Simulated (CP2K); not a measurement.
# CH2NOSi (SMILES O=C=N[SiH2]) at GFN1-xTB, part 2 of 2

CP2K 2026.2. Earlier steps stand in the parts before.

**3. The quartet**

File gas.inp:

```
&GLOBAL
   PROJECT_NAME gas
   RUN_TYPE ENERGY
   PRINT_LEVEL MEDIUM
&END GLOBAL
&FORCE_EVAL
   METHOD QS
   &DFT
      CHARGE 0
      MULTIPLICITY 4
      UKS T
      &QS
         METHOD XTB
         EPS_DEFAULT 1.0E-10
         &XTB
            GFN_TYPE 1
            CHECK_ATOMIC_CHARGES F
         &END XTB
      &END QS
      &POISSON
         PERIODIC NONE
         POISSON_SOLVER ANALYTIC
      &END POISSON
      &SCF
         SCF_GUESS ATOMIC
         EPS_SCF 1.0E-06
         MAX_SCF 50
         &OT ON
            MINIMIZER CG
            PRECONDITIONER FULL_ALL
         &END OT
         &OUTER_SCF
            EPS_SCF 1.0E-06
            MAX_SCF 10
         &END OUTER_SCF
      &END SCF
      &PRINT
         &MOMENTS
            PERIODIC F
            REFERENCE COM
            MAX_MOMENT 1
         &END MOMENTS
         &MO_CUBES
            NLUMO 5
            NHOMO -1
            WRITE_CUBE F
         &END MO_CUBES
         &HIRSHFELD OFF
         &END HIRSHFELD
      &END PRINT
   &END DFT
   &SUBSYS
      &CELL
         ABC [angstrom] 14.6 15.6 15.4
         PERIODIC NONE
      &END CELL
      &COORD
         O      8.590100     5.977800     9.424750
         C      8.148900     6.825700     8.759750
         N      7.716700     7.718600     8.093550
         Si     6.817100     8.595100     6.939050
         H      7.761700     9.217700     5.975250
         H      6.009900     9.622200     7.647550
      &END COORD
   &END SUBSYS
&END FORCE_EVAL
```

Run with:

```
$ OMP_NUM_THREADS=1 cp2k.psmp gas.inp > gas.out
```

Log:

```text
CP2K| version string:                                       CP2K version 2026.2
 CP2K| Input file name                                                   gas.inp

 GLOBAL| Basis set file name                                           BASIS_SET
 GLOBAL| Potential file name                                           POTENTIAL
 GLOBAL| Coordinate file name                                      __STD_INPUT__
 GLOBAL| Method name                                                        CP2K
 GLOBAL| Project name                                                        gas
 GLOBAL| Run type                                                         ENERGY
 GLOBAL| FFT library                                                       FFTW3
 GLOBAL| Diagonalization library                                       ScaLAPACK
 GLOBAL| Global print level                                               MEDIUM
 GLOBAL| Total number of message passing processes                             1
 GLOBAL| Number of threads for this process                                    1
 GLOBAL| CPU model name                                 Intel(R) Xeon(R) 6975P-C

 CELL| Volume [angstrom^3]:                                          3507.504000
 CELL| Vector a [angstrom]:      14.600     0.000     0.000   |a| =    14.600000
 CELL| Vector b [angstrom]:       0.000    15.600     0.000   |b| =    15.600000
 CELL| Vector c [angstrom]:       0.000     0.000    15.400   |c| =    15.400000
 CELL| Angle (b,c), alpha [degree]:                                    90.000000
 CELL| Angle (a,c), beta  [degree]:                                    90.000000
 CELL| Angle (a,b), gamma [degree]:                                    90.000000
 CELL| Numerically orthorhombic:                                             YES
 CELL| Periodicity                                                          NONE

 GENERATE|  Preliminary Number of Bonds generated:                             0
 GENERATE|  Achieved consistency in connectivity generation.

 xTB| Parameter file                                             xTB1_parameters
 xTB| Basis expansion STO-NG                                                   6
 xTB| Basis expansion STO-NG for Hydrogen                                      4
 xTB| Repulsive pair potential accuracy                               0.1000E-09
 xTB| Repulsive enhancement factor                                      0.000000
 xTB| Halogen interaction potential                                            T
 xTB| Halogen interaction potential cutoff radius                         20.000
 xTB| Nonbonded interactions                                                   F
 xTB| vdW potential type:                                              DFTD3(BJ)
 xTB| D3 Dispersion: Parameter                                         dftd3.dat
 xTB| Huckel constants ks kp kd                        1.850     2.250     2.000
 xTB| Huckel constants ksp k2sh                                  2.080     2.850
 xTB| Mataga-Nishimoto exponent                                            2.000
 xTB| Repulsion potential exponent                                         1.500
 xTB| Coordination number scaling kcn(s) kcn(p) kc     0.006    -0.003    -0.005
 xTB| Electronegativity scaling                                           -0.007
 xTB| Halogen potential scaling kxr kx2                          1.300     0.440
 xTB| SCC mixer:                                                       AUTO
 xTB| tblite accuracy:                                                 1.000E+00
 xTB| tblite SCC mixer damping:                                            0.400
 xTB| tblite SCC mixer iterations:                                           250
 xTB| tblite SCC mixer memory:                                               250
 xTB| tblite SCC mixer solver:                                         GVD
 xTB| tblite SCC mixer omega0:                                         1.000E-02
 xTB| tblite SCC mixer min weight:                                     1.000E+00
 xTB| tblite SCC mixer max weight:                                     1.000E+05
 xTB| tblite SCC mixer weight factor:                                  1.000E-02

 vdW POTENTIAL|                                                   Pair Potential
 vdW POTENTIAL|          DFT-D3 (Version 3.1)
 vdW POTENTIAL|          Potential Form: S. Grimme et al, JCP 132: 154104 (2010)
 vdW POTENTIAL|          BJ Damping: S. Grimme et al, JCC 32: 1456 (2011)
 vdW POTENTIAL|          Cutoff Radius [Bohr]:                             15.00
 vdW POTENTIAL|          s6 Scaling Factor:                               1.0000
 vdW POTENTIAL|          a1 Damping Factor:                               0.6300
 vdW POTENTIAL|          s8 Scaling Factor:                               2.4000
 vdW POTENTIAL|          a2 Damping Factor:                               5.0000
 vdW POTENTIAL|          Cutoff for CN calculation:                   0.1000E-05

 ATOMIC KIND INFORMATION

  1. Atomic kind: O                                     Number of atoms:       1

     Orbital Basis Set                                             Oxygen_STO-6G

       Number of orbital shell sets:                                           2
       Number of orbital shells:                                               2
       Number of primitive Cartesian functions:                               12
       Number of Cartesian basis functions:                                    4
       Number of spherical basis functions:                                    4
       Norm type:                                                              2

[... 150 lines left out ...]
  Step     Update method      Time    Convergence         Total energy    Change
[... 9 lines left out ...]
  Core Hamiltonian energy:                                    -12.85675944770987
  Repulsive potential energy:                                   0.15698875433565
  Electronic energy:                                            0.03797588182258
  DFTB3 3rd order energy:                                       0.00322150745584
  Dispersion energy:                                           -0.00166170461282
  Correction for halogen bonding:                               0.00000000000000

  Total energy:                                               -12.66023500870862

  outer SCF iter =    1 RMS gradient =   0.44E-04 energy =        -12.6602350087

  ----------------------------------- OT ---------------------------------------
  Minimizer      : CG                  : conjugate gradient
  Preconditioner : FULL_ALL            : diagonalization, state selective
  Precond_solver : DEFAULT
  Line search    : 2PNT                : 2 energies, one gradient
  stepsize       :    0.15000000                  energy_gap     :    0.08000000
  eps_taylor     :   0.10000E-15                  max_taylor     :             4
  ----------------------------------- OT ---------------------------------------

  Step     Update method      Time    Convergence         Total energy    Change
  ------------------------------------------------------------------------------
     1 OT CG       0.15E+00    0.0     0.00001894       -12.6602350992 -9.05E-08
     - OT LS       0.25E+00    0.0                      -12.6602351189
     2 OT CG       0.25E+00    0.0     0.00001463       -12.6602351226 -2.34E-08
[... 7 lines of this table left out ...]
     6 OT CG       0.36E+00    0.0     0.00000076       -12.6602351368 -2.45E-10

  *** SCF run converged in     6 steps ***

  Core Hamiltonian energy:                                    -12.85677043050893
  Repulsive potential energy:                                   0.15698875433565
  Electronic energy:                                            0.03798469677202
  DFTB3 3rd order energy:                                       0.00322354717688
  Dispersion energy:                                           -0.00166170461282
  Correction for halogen bonding:                               0.00000000000000

  Total energy:                                               -12.66023513683720

  outer SCF iter =    2 RMS gradient =   0.76E-06 energy =        -12.6602351368
  outer SCF loop converged in   2 iterations or  110 steps

 MULLIKEN POPULATION ANALYSIS

 # Atom  Element  Kind  Atomic population (alpha,beta)   Net charge  Spin moment
      1   O          1           3.368356     3.049841    -0.418197     0.318514
      2   C          2           2.037925     1.526328     0.435747     0.511597
      3   N          3           2.853697     2.395904    -0.249601     0.457793
      4   Si         4           2.559257     1.253859     0.186884     1.305398
      5   H          5           0.583968     0.389442     0.026590     0.194526
      6   H          5           0.596798     0.384626     0.018577     0.212172
 # Total charge and spin        12.000000     9.000000    -0.000000

 TB_DIPOLE| Dipole type                                             non-periodic
 TB_DIPOLE| Ref. Point [Bohr]      14.37869865      14.31013495      15.14498740
 TB_DIPOLE| Moment [a.u.]          -0.70969500       1.09215992      -1.03325998
 TB_DIPOLE| Moment [Debye]         -1.80386459       2.77599335      -2.62628465
 TB_DIPOLE| Derivative [a.u.]       0.00000000       0.00000000       0.00000000

 -------------------------------------------------------------------------------
 ----                             MULTIGRID INFO                            ----
 -------------------------------------------------------------------------------
 total grid count     :          4970              cutoff [a.u.]            1.00

 PW_GRID| Information for grid number                                          2
 PW_GRID| Cutoff [a.u.]                                                      1.0
 PW_GRID| spherical cutoff:                                                   NO
 PW_GRID|   Bounds   1             -7       7                Points:          15
 PW_GRID|   Bounds   2             -7       7                Points:          15
 PW_GRID|   Bounds   3             -7       7                Points:          15
 PW_GRID| Volume element (a.u.^3)   7.013         Volume (a.u.^3)     23669.8105
 PW_GRID| Grid span                                                    FULLSPACE

 POISSON| Solver                                                        ANALYTIC
 POISSON| Periodicity                                                       NONE

  Eigenvalues of the occupied subspace spin            1
 ---------------------------------------------
      -0.80570635     -0.78913752     -0.65349545     -0.60932192
      -0.60420212     -0.60305392     -0.54521705     -0.50428799
      -0.49025864     -0.47566080     -0.33632991     -0.21687416
 Fermi Energy [eV] :   -5.901446

  Eigenvalues of the occupied subspace spin            2
 ---------------------------------------------
      -0.80570635     -0.78913752     -0.65349545     -0.60932192
      -0.60420212     -0.60305392     -0.54521705     -0.50428799
      -0.49025864
 Fermi Energy [eV] :  -13.340616

 ENERGY| Total FORCE_EVAL ( QS ) energy [hartree]            -12.660235136837199

 MEMORY| Estimated peak process memory [MiB]                                 202

 -------------------------------------------------------------------------------
 ----                             MULTIGRID INFO                            ----
 -------------------------------------------------------------------------------
 total grid count     :          8159              cutoff [a.u.]            1.00

 -------------------------------------------------------------------------------
 -                                                                             -
 -                                T I M I N G                                  -
 -                                                                             -
 -------------------------------------------------------------------------------
 SUBROUTINE                       CALLS  ASD         SELF TIME        TOTAL TIME
                                MAXIMUM       AVERAGE  MAXIMUM  AVERAGE  MAXIMUM
 CP2K                                 1  1.0    0.008    0.008    1.407    1.407
 qs_energies                          1  2.0    0.000    0.000    1.321    1.321
 scf_env_do_scf                       1  3.0    0.000    0.000    1.308    1.308
 scf_env_do_scf_inner_loop          110  4.0    0.013    0.013    1.282    1.282
 qs_scf_new_mos                     110  5.0    0.002    0.002    1.192    1.192
 qs_scf_loop_do_ot                  110  6.0    0.001    0.001    1.191    1.191
 ot_scf_mini                        110  7.0    0.003    0.003    1.118    1.118
 dbcsr_multiply_generic            3262  9.9    0.063    0.063    0.966    0.966
 ot_mini                            110  8.0    0.001    0.001    0.511    0.511
 make_m2s                          6524 10.9    0.031    0.031    0.460    0.460
 qs_ot_get_derivative               112  9.0    0.001    0.001    0.422    0.422
 qs_ot_get_p                        224  8.0    0.001    0.001    0.417    0.417
 qs_ot_get_derivative_diag           98 10.0    0.002    0.002    0.306    0.306
 make_images                       6524 11.9    0.062    0.062    0.292    0.292
 qs_ot_p2m_diag                     198  9.0    0.005    0.005    0.260    0.260
 -------------------------------------------------------------------------------

 -------------------------------------------------------------------------------
```

It took 2.4 s on 1 thread of Intel Xeon 6975P-C (Granite Rapids), shared host; peak memory 0.24 GiB.

**4. Results**

What follows sums up all 2 parts.

Level: GFN1-xTB.

```
                                          quantity         value
                             doublet: total energy  -12.90619 Eh
doublet: dipole moment (from atomic charges alone)        2.68 D
       doublet: HOMO energy (highest over α and β)      -9.14 eV
                        doublet: dispersion energy  -4.36 kJ/mol
                             quartet: total energy  -12.66024 Eh
quartet: dipole moment (from atomic charges alone)        4.23 D
       quartet: HOMO energy (highest over α and β)      -5.90 eV
                        quartet: dispersion energy  -4.36 kJ/mol
  vertical energy of the quartet above the doublet      6.693 eV
```

What this shows: The method runs without spin polarisation, so open shells lack the exchange term that lowers high spin: such gaps come out too high and can have the wrong sign. At this shape the quartet lies 6.69 eV (154 kcal/mol) above the doublet. The dipole (doublet) comes from point charges on the atoms alone, without atomic dipoles, so it is partial. The dipole (quartet) comes from point charges on the atoms alone, without atomic dipoles, so it is partial.
